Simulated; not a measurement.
# ZrBrN: one candidate structure, part 2 of 2

Where does ZrBrN go from the start given, InTeBr type (P2_1/c, No. 14)?

DFT PBE, scalar-relativistic, plane waves, PAW. The steps go on from the part before.

## (4) The relaxation

Contents of input.yaml:

```yaml
crystal:
  lattice:
    - [7.2513970922, 0.0, 0.0]
    - [0.0, 7.0270555124, 0.0]
    - [-2.3555802918, 0.0, 5.8526660624]
  atoms:
    - { symbol: Zr, position: [0.9995083958, 0.6314422735, 0.3068555802] }
    - { symbol: Zr, position: [0.0004916042, 0.1314422735, 0.1931444198] }
    - { symbol: Zr, position: [0.0004916042, 0.3685577265, 0.6931444198] }
    - { symbol: Zr, position: [0.9995083958, 0.8685577265, 0.8068555802] }
    - { symbol: Br, position: [0.7189860389, 0.9017627726, 0.3030938518] }
    - { symbol: Br, position: [0.2810139611, 0.4017627726, 0.1969061482] }
    - { symbol: Br, position: [0.2810139611, 0.0982372274, 0.6969061482] }
    - { symbol: Br, position: [0.7189860389, 0.5982372274, 0.8030938518] }
    - { symbol: "N", position: [0.0994603162, 0.8577200506, 0.1455069297] }
    - { symbol: "N", position: [0.9005396838, 0.3577200506, 0.3544930703] }
    - { symbol: "N", position: [0.9005396838, 0.1422799494, 0.8544930703] }
    - { symbol: "N", position: [0.0994603162, 0.6422799494, 0.6455069297] }
basis:
  ecutwfc: 420
kpoints:
  mp_grid: { grid: [4, 4, 6] }
hamiltonian:
  xc: pbe
scf:
  occupations: { method: gaussian, width: 0.02 }
output:
  forces: true
  stress: true
  eigenvalues: true
relax:
  adjacent_minimum: "off"
  f_tol: 0.01
  max_steps: 80
  cell: { stress_tol: 0.05 }
```

Command:

```sh
$ dft run input.yaml --threads 1 --pin off --max-ram 2560MiB --backend cpu --events-out ev --progress --plain --runs-dir out
```

Log:

```text
Warning: RAYON_NUM_THREADS=1 ignored (pool sized by the plan → 1); use --threads N
Engine: dft, aarch64-unknown-linux-gnu
Pseudopotentials: kind: paw
Pseudopotential: Zr, paw, valence charge 12, recommended cutoff 420 eV (normal), Zr.paw
Pseudopotential: Br, paw, valence charge 7, recommended cutoff 420 eV (normal), Br.paw
Pseudopotential: N, paw, valence charge 5, recommended cutoff 420 eV (normal), N.paw
Functional definition: PBE
  parameter kappa = 0.804
  parameter beta = 0.06672455060314922
  exchange = pbe_x(kappa = kappa, mu = beta*pi^2/3)
  correlation = pbe_c(beta = beta)
Crystal: 12 atoms, lattice volume = 298.228 Å³
Basis set: ecut = 420 eV, 5825 PW (Γ), exchange–correlation on 100×96×90 points (8 copies of the dense FFT grid, shifted against one another)
Bands: 60, of which v1, the nominal top of the filled ones, is band 48 counted from 1 (47 counted from 0)
Symmetry: 4 space group operations
Space group: P21/c (ITA 14), of the structure as read, at distance tolerance 6.7e-5 Å
k-points: 42 of 96
Non-local potential: Zr, projectors of the file, l = 0: 3, l = 1: 2, l = 2: 2, l = 3: 2
Non-local potential: Br, projectors of the file, l = 0: 2, l = 1: 2, l = 2: 2
Non-local potential: N, projectors of the file, l = 0: 2, l = 1: 2, l = 2: 1
PAW form: soft (Blöchl's): semilocal exchange-correlation on the pseudo side does not see the compensation charge
PAW one-centre angular grid: Zr, 590 points (default); XC on 64 Gauss nodes
PAW one-centre angular grid: Br, 110 points (default); XC on 64 Gauss nodes
PAW one-centre angular grid: N, 110 points (default); XC on 64 Gauss nodes
Initial density: superposition of atomic densities (neutral atoms: chi_scale 0, normalization atom), corrected by the library's trained network
Initial wavefunctions: pseudopotential atomic-orbital guess
Functional: x = pbe(κ = 0.804, μ = 0.2195149727645171), c = pbe(β = 0.06672455060314922)
SCF iter   1: F=—  HF=-29420.272605 eV  |F-HF|=—  |Δ(HF+E_count)|=         —  Δρ=3.25e-3  dr2=3.24e-2  ethr=1.77e-3  ⟨swp⟩=6.7  Hψ=10628  notcnv=0  defer=5
preconditioner: auto → Resta (q_TF=auto, 2.259 Å⁻¹)  ε∞=4.9  [insulator: Δε(μ)=2.523 eV  Ē_g=8.735 eV  σ=0.020 eV  W_gap=1.00  n_scr=60 (ndim 8)  ℏωp=17.2 eV  f_vac=0.172  D(μ)=0.00/eV (n_scr^D=0)  ε∞_Penn≈4.9]
SCF iter   2: F=—  HF=-29420.273729 eV  |F-HF|=—  |Δ(HF+E_count)|=   1.12e-3  Δρ=1.72e-3  dr2=7.10e-3  ethr=3.37e-5  ⟨swp⟩=2.1  Hψ=5136  notcnv=0  defer=232
SCF iter   3: F=—  HF=-29420.275266 eV  |F-HF|=—  |Δ(HF+E_count)|=   1.54e-3  Δρ=9.43e-4  dr2=3.41e-3  ethr=7.39e-6  ⟨swp⟩=2.0  Hψ=3736  notcnv=0  defer=232
SCF iter   4: F=—  HF=-29420.274907 eV  |F-HF|=—  |Δ(HF+E_count)|=   3.58e-4  Δρ=2.17e-4  dr2=2.00e-4  ethr=3.56e-6  ⟨swp⟩=2.0  Hψ=3464  notcnv=0  defer=232
SCF iter   5: F=—  HF=-29420.274999 eV  |F-HF|=—  |Δ(HF+E_count)|=   9.15e-5  Δρ=7.67e-5  dr2=2.58e-5  ethr=2.08e-7  ⟨swp⟩=2.0  Hψ=3271  notcnv=0  defer=232
SCF iter   6: F=—  HF=-29420.275017 eV  |F-HF|=—  |Δ(HF+E_count)|=   1.81e-5  Δρ=1.73e-5  dr2=1.51e-6  ethr=2.68e-8  ⟨swp⟩=2.0  Hψ=3409  notcnv=0  defer=232
SCF iter   7: F=-29420.275020 eV  HF=-29420.275019 eV  |F-HF|=1.01e-7  |Δ(HF+E_count)|=   2.31e-6  Δρ=3.94e-6  dr2=6.68e-8  ethr=1.04e-10  ⟨swp⟩=10.6  Hψ=13077  notcnv=0
SCF 1 converged in 7 iterations: F = -29420.275020 eV  dr2 = 6.68e-8
relax step   1: F+E_penalty+E_count = -29420.27501951 eV  Δ(F+E_penalty+E_count) = +0.000e0 eV  max|allowed force component| = 1.590e-2 eV/Å  Δτ_max = 0.0000 Å  P = -0.003 GPa  Ω = 298.228 Å³  (7 SCF iters, dr2 threshold 1.00e-7 eV, accepted)
Crystal: 12 atoms, lattice volume = 300.127 Å³
Basis set: ecut = 420 eV, 5863 PW (Γ), exchange–correlation on 100×96×90 points (8 copies of the dense FFT grid, shifted against one another)
Initial density: handed on by an earlier stage of this run
Initial wavefunctions: those handed on with the density
iter 1 solved again at ethr=4.76e-6 eV; its pass at ethr=3.10e-3 eV (dr2=4.57e-3 eV) is discarded
SCF iter   1: F=—  HF=-29420.277399 eV  |F-HF|=—  |Δ(HF+E_count)|=         —  Δρ=8.21e-4  dr2=4.62e-3  ethr=4.76e-6  ⟨swp⟩=3.2  Hψ=12478  notcnv=0
preconditioner: auto → Resta (q_TF=auto, 2.256 Å⁻¹)  ε∞=4.9  [insulator: Δε(μ)=2.499 eV  Ē_g=8.726 eV  σ=0.020 eV  W_gap=1.00  n_scr=60 (ndim 8)  ℏωp=17.1 eV  f_vac=0.178  D(μ)=0.00/eV (n_scr^D=0)  ε∞_Penn≈4.9]
SCF iter   2: F=—  HF=-29420.276544 eV  |F-HF|=—  |Δ(HF+E_count)|=   8.55e-4  Δρ=4.14e-4  dr2=1.08e-3  ethr=4.76e-6  ⟨swp⟩=2.0  Hψ=3256  notcnv=0
SCF iter   3: F=—  HF=-29420.276421 eV  |F-HF|=—  |Δ(HF+E_count)|=   1.23e-4  Δρ=2.56e-4  dr2=3.83e-4  ethr=1.12e-6  ⟨swp⟩=2.0  Hψ=3561  notcnv=0
SCF iter   4: F=—  HF=-29420.276368 eV  |F-HF|=—  |Δ(HF+E_count)|=   5.32e-5  Δρ=9.45e-5  dr2=4.45e-5  ethr=3.99e-7  ⟨swp⟩=2.0  Hψ=3654  notcnv=0
SCF iter   5: F=—  HF=-29420.276371 eV  |F-HF|=—  |Δ(HF+E_count)|=   2.58e-6  Δρ=2.17e-5  dr2=1.87e-6  ethr=4.64e-8  ⟨swp⟩=2.0  Hψ=3859  notcnv=0
SCF iter   6: F=-29420.276374 eV  HF=-29420.276374 eV  |F-HF|=1.98e-7  |Δ(HF+E_count)|=   2.95e-6  Δρ=4.51e-6  dr2=9.41e-8  ethr=1.04e-10  ⟨swp⟩=8.3  Hψ=14191  notcnv=0
SCF 2 converged in 6 iterations: F = -29420.276374 eV  dr2 = 9.41e-8
relax step   2: F+E_penalty+E_count = -29420.27637372 eV  Δ(F+E_penalty+E_count) = -1.354e-3 eV  max|allowed force component| = 2.177e-2 eV/Å  Δτ_max = 0.0118 Å  P = +0.050 GPa  Ω = 300.127 Å³  energy of the carried Pulay correction = -1.644e-3 eV  (6 SCF iters, dr2 threshold 1.00e-7 eV, accepted)
Crystal: 12 atoms, lattice volume = 306.178 Å³
Basis set: ecut = 420 eV, 5989 PW (Γ), exchange–correlation on 100×96×90 points (8 copies of the dense FFT grid, shifted against one another)
iter 1 solved again at ethr=4.85e-5 eV; its pass at ethr=3.10e-3 eV (dr2=4.66e-2 eV) is discarded
SCF iter   1: F=—  HF=-29420.284388 eV  |F-HF|=—  |Δ(HF+E_count)|=         —  Δρ=2.18e-3  dr2=4.50e-2  ethr=4.85e-5  ⟨swp⟩=3.6  Hψ=12880  notcnv=0  defer=1
preconditioner: auto → Resta (q_TF=auto, 2.249 Å⁻¹)  ε∞=4.8  [insulator: Δε(μ)=2.508 eV  Ē_g=8.748 eV  σ=0.020 eV  W_gap=1.00  n_scr=60 (ndim 8)  ℏωp=17.0 eV  f_vac=0.198  D(μ)=0.00/eV (n_scr^D=0)  ε∞_Penn≈4.8]
SCF iter   2: F=—  HF=-29420.275244 eV  |F-HF|=—  |Δ(HF+E_count)|=   9.14e-3  Δρ=1.10e-3  dr2=1.07e-2  ethr=4.69e-5  ⟨swp⟩=2.6  Hψ=3730  notcnv=0
SCF iter   3: F=—  HF=-29420.273705 eV  |F-HF|=—  |Δ(HF+E_count)|=   1.54e-3  Δρ=7.91e-4  dr2=3.66e-3  ethr=1.12e-5  ⟨swp⟩=2.0  Hψ=4036  notcnv=0
SCF iter   4: F=—  HF=-29420.273089 eV  |F-HF|=—  |Δ(HF+E_count)|=   6.16e-4  Δρ=3.07e-4  dr2=4.79e-4  ethr=3.81e-6  ⟨swp⟩=2.0  Hψ=3682  notcnv=0
SCF iter   5: F=—  HF=-29420.273113 eV  |F-HF|=—  |Δ(HF+E_count)|=   2.45e-5  Δρ=6.48e-5  dr2=2.38e-5  ethr=4.99e-7  ⟨swp⟩=2.0  Hψ=3837  notcnv=0
SCF iter   6: F=—  HF=-29420.273142 eV  |F-HF|=—  |Δ(HF+E_count)|=   2.87e-5  Δρ=1.83e-5  dr2=1.68e-6  ethr=2.48e-8  ⟨swp⟩=2.0  Hψ=3528  notcnv=0
SCF iter   7: F=-29420.273145 eV  HF=-29420.273144 eV  |F-HF|=1.04e-7  |Δ(HF+E_count)|=   2.53e-6  Δρ=3.28e-6  dr2=4.54e-8  ethr=4.99e-11  ⟨swp⟩=7.9  Hψ=14362  notcnv=0
SCF 3 converged in 7 iterations: F = -29420.273145 eV  dr2 = 4.54e-8
relax step   3: F+E_penalty+E_count = -29420.27314455 eV  Δ(F+E_penalty+E_count) = +3.229e-3 eV  max|allowed force component| = 7.279e-2 eV/Å  Δτ_max = 0.0438 Å  P = +0.137 GPa  Ω = 306.178 Å³  energy of the carried Pulay correction = -6.815e-3 eV  (7 SCF iters, dr2 threshold 4.79e-8 eV, accepted)
[... from here on, the SCF cycles and remarks between the steps are left out ...]
relax step   4: F+E_penalty+E_count = -29420.27236135 eV  Δ(F+E_penalty+E_count) = +7.832e-4 eV  max|allowed force component| = 3.347e-2 eV/Å  Δτ_max = 0.0093 Å  P = -0.066 GPa  Ω = 307.896 Å³  energy of the carried Pulay correction = -8.263e-3 eV  (6 SCF iters, dr2 threshold 3.31e-7 eV, accepted)
relax step   5: F+E_penalty+E_count = -29420.27406522 eV  Δ(F+E_penalty+E_count) = -1.704e-3 eV  max|allowed force component| = 8.777e-3 eV/Å  Δτ_max = 0.0108 Å  P = -0.013 GPa  Ω = 306.599 Å³  energy of the carried Pulay correction = -7.170e-3 eV  (6 SCF iters, dr2 threshold 7.00e-8 eV, accepted)
relax step   6: F+E_penalty+E_count = -29420.27450981 eV  Δ(F+E_penalty+E_count) = -4.446e-4 eV  max|allowed force component| = 6.345e-3 eV/Å  Δτ_max = 0.0032 Å  P = -0.002 GPa  Ω = 306.135 Å³  energy of the carried Pulay correction = -6.778e-3 eV  (8 SCF iters, accepted)
relax step   7: F+E_penalty+E_count = -29420.28343604 eV  Δ(F+E_penalty+E_count) = -8.926e-3 eV  max|allowed force component| = 7.035e-3 eV/Å  Δτ_max = 0.0000 Å  P = +0.037 GPa  Ω = 306.135 Å³  stress off target by 7.87e-2 GPa  SCF on the basis re-selected at this cell (its energy is not comparable with the rows above)  (6 SCF iters)
relax step   8: F+E_penalty+E_count = -29420.28246070 eV  Δ(F+E_penalty+E_count) = +9.753e-4 eV  max|allowed force component| = 4.484e-3 eV/Å  Δτ_max = 0.0149 Å  P = +0.001 GPa  Ω = 308.400 Å³  energy of the carried Pulay correction = -1.967e-3 eV  (7 SCF iters, dr2 threshold 1.55e-8 eV, accepted)
relax step   9: F+E_penalty+E_count = -29420.28087114 eV  Δ(F+E_penalty+E_count) = +1.590e-3 eV  max|allowed force component| = 5.939e-3 eV/Å  Δτ_max = 0.0181 Å  P = +0.020 GPa  Ω = 310.559 Å³  energy of the carried Pulay correction = -3.889e-3 eV  (9 SCF iters, accepted)
relax step  10: F+E_penalty+E_count = -29420.28517334 eV  Δ(F+E_penalty+E_count) = -4.302e-3 eV  max|allowed force component| = 5.719e-3 eV/Å  Δτ_max = 0.0000 Å  P = +0.029 GPa  Ω = 310.559 Å³  stress off target by 5.62e-2 GPa  SCF on the basis re-selected at this cell (its energy is not comparable with the rows above)  (5 SCF iters)
relax step  11: F+E_penalty+E_count = -29420.28382125 eV  Δ(F+E_penalty+E_count) = +1.352e-3 eV  max|allowed force component| = 5.696e-3 eV/Å  Δτ_max = 0.0138 Å  P = +0.006 GPa  Ω = 312.479 Å³  energy of the carried Pulay correction = -1.655e-3 eV  (7 SCF iters, dr2 threshold 7.91e-9 eV, accepted)
relax step  12: F+E_penalty+E_count = -29420.28325860 eV  Δ(F+E_penalty+E_count) = +5.627e-4 eV  max|allowed force component| = 3.608e-3 eV/Å  Δτ_max = 0.0048 Å  P = -0.005 GPa  Ω = 313.138 Å³  energy of the carried Pulay correction = -2.232e-3 eV  (8 SCF iters, accepted)
Basis set: ecut = 420 eV, 6139 PW (Γ), exchange–correlation on 108×96×90 points (8 copies of the dense FFT grid, shifted against one another)
iter 1 solved again at ethr=2.02e-7 eV; its pass at ethr=3.10e-3 eV (dr2=1.94e-4 eV) is discarded
SCF iter   1: F=—  HF=-29420.285590 eV  |F-HF|=—  |Δ(HF+E_count)|=         —  Δρ=3.55e-5  dr2=5.54e-7  ethr=2.02e-7  ⟨swp⟩=4.0  Hψ=19156  notcnv=0
preconditioner: auto → Resta (q_TF=auto, 2.240 Å⁻¹)  ε∞=4.7  [insulator: Δε(μ)=2.532 eV  Ē_g=8.714 eV  σ=0.020 eV  W_gap=1.00  n_scr=60 (ndim 8)  ℏωp=16.8 eV  f_vac=0.210  D(μ)=0.00/eV (n_scr^D=0)  ε∞_Penn≈4.7]
SCF iter   2: F=—  HF=-29420.285742 eV  |F-HF|=—  |Δ(HF+E_count)|=   1.52e-4  Δρ=1.83e-5  dr2=1.96e-7  ethr=5.77e-10  ⟨swp⟩=2.9  Hψ=5041  notcnv=0
SCF iter   3: F=—  HF=-29420.285745 eV  |F-HF|=—  |Δ(HF+E_count)|=   3.29e-6  Δρ=8.58e-6  dr2=3.32e-8  ethr=2.04e-10  ⟨swp⟩=2.0  Hψ=3696  notcnv=0
SCF iter   4: F=—  HF=-29420.285746 eV  |F-HF|=—  |Δ(HF+E_count)|=   8.27e-7  Δρ=5.15e-7  dr2=2.72e-10  ethr=3.46e-11  ⟨swp⟩=2.0  Hψ=3696  notcnv=0
SCF iter   5: F=-29420.285746 eV  HF=-29420.285746 eV  |F-HF|=5.09e-11  |Δ(HF+E_count)|=  4.69e-10  Δρ=1.57e-7  dr2=3.10e-11  ethr=1.00e-12  ⟨swp⟩=6.2  Hψ=9795  notcnv=0
SCF 13 converged in 5 iterations: F = -29420.285746 eV  dr2 = 3.10e-11
relax step  13: F+E_penalty+E_count = -29420.28574609 eV  Δ(F+E_penalty+E_count) = -2.487e-3 eV  max|allowed force component| = 3.592e-3 eV/Å  Δτ_max = 0.0000 Å  P = -0.003 GPa  Ω = 313.138 Å³  stress off target by 2.26e-2 GPa  SCF on the basis re-selected at this cell (its energy is not comparable with the rows above)  (5 SCF iters)
basis re-selected at this cell: Δ(F+E_penalty+E_count) = -2.487e-3 eV, ΔP = +0.002 GPa vs the last step (what re-selecting the basis moved, of the pressure what is left beyond the Pulay correction that the steps carried, after the strain that the cell walked since its last selection, with what the two solves' SCF thresholds leave and, on support functions, any second-order correction that the steps lacked; it is no measure of the basis error at this ecutwfc). The dense FFT grid was sized anew with the basis: this SCF ran on 54×48×45 points, the steps before it on 50×48×45, so part of this shift can come from that change (see relax.cell in the input reference). This SCF's stress stands 2.26e-2 GPa from its target on what of the cell is left free (relax.cell.stress_tol is 5.00e-2 GPa) and its largest allowed force component is 3.59e-3 eV/Å (relax.f_tol is 1.00e-2 eV/Å): within both
SCF converged after 5 iterations
Free energy (F): -29420.285746 eV
Harris-Foulkes:  -29420.285746 eV  (|F-HF|=5.09e-11)
Internal energy: -29420.285746 eV  (E = F + TS)
E sigma→0 (E₀):  -29420.285746 eV
Fermi energy:    5.283705 eV
--- Per-component energies (eV) ---
  E_band       = -914.190900
  E_kinetic    = 2386.414433
  E_local      = -8923.847320  (includes V_loc(G=0)·N_el)
  E_nonlocal   = 775.947136
  E_hartree    = 3385.572841
  E_xc         = -1946.305888
  E_vxc        = -1484.644778  (∫ρ·V_xc dr)
  E_paw        = -21307.957507  (= ΣΔE_a)
  E_vpaw       = -439.206527  (= ΣTr[D̂ρ^β])
  E_aug_tail   = 0.000471  (compensation charges beyond the density's cutoff)
  E_ewald      = -3790.109913
  E_smearing   = -0.000000  (= −TS)
  E_closure    = -0.000000  (closes the sum)
  Σ components = -29420.285746   (vs F -29420.285746, Δ=0.00e0)
--- Forces (eV/Å), atoms counted from 1 ---
  atom   1  Zr     0.00063225    -0.00263954     0.00173898
  atom   2  Zr    -0.00063225    -0.00263954    -0.00173898
  atom   3  Zr    -0.00063225     0.00263954    -0.00173898
  atom   4  Zr     0.00063225     0.00263954     0.00173898
  atom   5  Br    -0.00309721     0.00359206     0.00117206
  atom   6  Br     0.00309721     0.00359206    -0.00117206
  atom   7  Br     0.00309721    -0.00359206    -0.00117206
  atom   8  Br    -0.00309721    -0.00359206     0.00117206
  atom   9  N      0.00250116     0.00157218     0.00009668
  atom  10  N     -0.00250116     0.00157218    -0.00009668
  atom  11  N     -0.00250116    -0.00157218    -0.00009668
  atom  12  N      0.00250116    -0.00157218     0.00009668
  max |Σ_I F_I| component: 4.34e-19 eV/Å
--- Stress (GPa, compression-positive) ---
        0.019271       0.000000       0.009973
        0.000000      -0.021050      -0.000000
        0.009973      -0.000000      -0.007372
  P = ⅓ Tr σ = -0.0031 GPa (-0.031 kbar)
--- Band table (eV; the first three rows and the last of 42) ---
  k-point 0: bands = ["-43.7346", "-43.7027", "-43.6707", "-43.6685", "-22.2677", "-22.0070", "-21.9555", "-21.9365", "-21.9357", "-21.9283", "-21.8790", "-21.8396", "-21.7906", "-21.6908", "-21.4848", "-21.4651", "-10.3382", "-10.0753", "-10.0433", "-9.9633", "-8.0577", "-7.6419", "-7.0719", "-6.6321", "0.3553", "0.4579", "0.5600", "0.8531", "0.9510", "1.2541", "1.2618", "1.3510", "1.5199", "1.5243", "1.6231", "1.8020", "1.8595", "2.2354", "2.2515", "2.4936", "2.7927", "2.8830", "3.1980", "3.4077", "3.6876", "3.8718", "3.8793", "3.9259", "6.6843", "7.3600", "7.4421", "7.4884", "7.8084", "7.9381", "8.0887", "8.2292", "8.2718", "8.7458", "8.8789", "8.9357"]
  k-point 1: bands = ["-43.7326", "-43.7051", "-43.6704", "-43.6684", "-22.2558", "-22.0572", "-21.9612", "-21.9423", "-21.9112", "-21.8938", "-21.8821", "-21.8425", "-21.7792", "-21.6903", "-21.4940", "-21.4718", "-10.3128", "-10.0687", "-10.0599", "-9.9701", "-8.0367", "-7.6751", "-7.0437", "-6.6635", "0.3799", "0.4747", "0.5176", "0.7706", "0.8931", "1.2527", "1.2797", "1.3360", "1.5373", "1.5730", "1.5957", "1.8458", "1.9136", "2.1465", "2.3881", "2.4536", "2.7527", "2.9433", "3.2590", "3.4358", "3.5747", "3.7860", "3.8842", "4.0176", "6.5829", "7.1215", "7.5772", "7.6671", "7.7823", "7.9286", "8.2528", "8.3522", "8.3611", "8.7156", "8.8616", "8.9699"]
  k-point 2: bands = ["-43.7271", "-43.7113", "-43.6697", "-43.6685", "-22.2251", "-22.1251", "-21.9590", "-21.9333", "-21.8915", "-21.8903", "-21.8695", "-21.8540", "-21.7458", "-21.6914", "-21.5090", "-21.4889", "-10.2492", "-10.1062", "-10.0489", "-9.9899", "-7.9738", "-7.7633", "-6.9659", "-6.7471", "0.3605", "0.4749", "0.5247", "0.5502", "1.0423", "1.2215", "1.2343", "1.3698", "1.5003", "1.5675", "1.6640", "1.8418", "2.0888", "2.1090", "2.2869", "2.4067", "2.6901", "3.0207", "3.4612", "3.4755", "3.5587", "3.7839", "3.8153", "4.0010", "6.5716", "6.8892", "7.6653", "7.6891", "7.8169", "7.9889", "8.4036", "8.4448", "8.5574", "8.7781", "8.8070", "8.8913"]
  k-point 41: bands = ["-43.7182", "-43.7182", "-43.6701", "-43.6701", "-22.1120", "-22.1120", "-21.9664", "-21.9664", "-21.9036", "-21.9036", "-21.8754", "-21.8754", "-21.7450", "-21.7450", "-21.4940", "-21.4940", "-10.1214", "-10.1214", "-10.0663", "-10.0663", "-7.4389", "-7.4389", "-7.3547", "-7.3547", "0.4605", "0.4605", "0.7515", "0.7515", "1.0419", "1.0419", "1.4585", "1.4585", "1.5976", "1.5976", "1.6207", "1.6207", "2.2283", "2.2283", "2.6011", "2.6011", "2.7624", "2.7624", "2.9240", "2.9240", "3.5654", "3.5654", "3.8368", "3.8368", "7.0017", "7.0017", "7.6244", "7.6244", "8.0284", "8.0284", "8.1310", "8.1310", "8.8635", "8.8635", "8.8993", "8.8993"]
--- Relaxed structure (10 steps of the walk, 10 accepted, 3 SCFs on fresh bases) ---
  F+E_penalty+E_count = -29420.28574609 eV   max|allowed force component| = 3.592e-3 eV/Å   (the final SCF, on the basis selected at the relaxed cell)
  cell:  # Å, volume = 313.1379 Å³
    - [7.487269393330139, -5.09246657428371e-17, 0.22934430566340835]
    - [-4.934917348689322e-17, 7.026131938145671, -2.8114261236976306e-17]
    - [-2.247096439593998, -6.8730696724294134e-18, 5.883619616415645]
  atoms:
    - { symbol: Zr, position: [0.9982496732150602, 0.6315324191623587, 0.30602658448434483] }
    - { symbol: Zr, position: [0.0017503267849396723, 0.13153241916235878, 0.19397341551565497] }
    - { symbol: Zr, position: [0.0017503267849397486, 0.36846758083764114, 0.6939734155156551] }
    - { symbol: Zr, position: [0.99824967321506, 0.868467580837641, 0.8060265844843446] }
    - { symbol: Br, position: [0.7315949372261701, 0.9020875637678043, 0.3177644454026105] }
    - { symbol: Br, position: [0.26840506277383, 0.4020875637678044, 0.18223555459738935] }
    - { symbol: Br, position: [0.26840506277382997, 0.09791243623219535, 0.6822355545973893] }
    - { symbol: Br, position: [0.7315949372261698, 0.5979124362321954, 0.8177644454026104] }
    - { symbol: N, position: [0.09399975430602246, 0.8571094663473536, 0.13910261419514536] }
    - { symbol: N, position: [0.9060002456939771, 0.3571094663473539, 0.36089738580485436] }
    - { symbol: N, position: [0.9060002456939773, 0.14289053365264598, 0.8608973858048544] }
    - { symbol: N, position: [0.09399975430602249, 0.642890533652646, 0.6391026141951454] }
```

Wall time 10 min (1 thread of Arm Neoverse V2, shared host); peak memory 0.85 GiB.

The steps of the relaxation:

| step | energy from step 1 (eV/cell) | largest force component (eV/Å) | pressure (GPa) | volume (Å³) |
| --- | --- | --- | --- | --- |
| 1 | 0.0000 | 0.0159 | 0.00 | 298.23 |
| 2 | -0.0014 | 0.0218 | 0.05 | 300.13 |
| 3 | 0.0019 | 0.0728 | 0.14 | 306.18 |
| 4 | 0.0027 | 0.0335 | -0.07 | 307.90 |
| 5 | 0.0010 | 0.0088 | -0.01 | 306.60 |
| 6 | 0.0005 | 0.0063 | 0.00 | 306.14 |
| 7 | -0.0084 | 0.0070 | 0.04 | 306.14 |
| 8 | -0.0074 | 0.0045 | 0.00 | 308.40 |
| 9 | -0.0059 | 0.0059 | 0.02 | 310.56 |
| 10 | -0.0102 | 0.0057 | 0.03 | 310.56 |
| 11 | -0.0088 | 0.0057 | 0.01 | 312.48 |
| 12 | -0.0082 | 0.0036 | -0.01 | 313.14 |
| 13 | -0.0107 | 0.0036 | 0.00 | 313.14 |

Step 1 is the start. Steps 7, 10, 13 each repeat the geometry before them on a plane-wave basis chosen anew, so the energy can jump there without any move. The walk judges its steps with a correction for the finite basis (Pulay term) that this column leaves out, so accepted steps can climb here and lower ones be refused.

|  | before | after | change |
| --- | --- | --- | --- |
| a (Å) | 7.251 | 7.491 | +3.3 % |
| b (Å) | 7.027 | 7.026 | 0.0 % |
| c (Å) | 6.309 | 6.298 | -0.2 % |
| β (°) | 111.92 | 109.15 | -2.5 % |
| volume (Å³/atom) | 24.85 | 26.09 | +5.0 % |
| shortest distance (Å) | 1.985 | 1.984 | -0.1 % |
| space group (0.01 Å) | P2_1/c | P2_1/c | same |

Forces and stress were held to the start's 4 operations: a distortion of lower symmetry was not tested.

## (5) Results

What follows sums up all 2 parts. Changes of volume or cell count from the first structure of part 1.

Formation energies count from the elements, computed with the same settings in runs not shown here.

| quantity | value |
| --- | --- |
| cell | a = 7.491 Å, b = 7.026 Å, c = 6.298 Å, α = 90.00°, β = 109.15°, γ = 90.00° |
| space group | P2_1/c (No. 14) |
| volume | 26.09 Å³/atom |
| gap on the mesh | 2.53 eV |
| formation energy from the elements | -1.347 eV/atom |

The space group stayed P2_1/c, and from the first guess the volume went from 21.21 to 26.09 Å³/atom. With -1.35 eV/atom it lies under the elements, which doesn't yet make it stable against other compounds of them. Layers here are held mostly by dispersion, which this level lacks, so their spacing and the stiffness across them are unreliable there.

These are semilocal Kohn-Sham gaps, which aren't the measured quantity. Such gaps usually fall short of the measured ones.
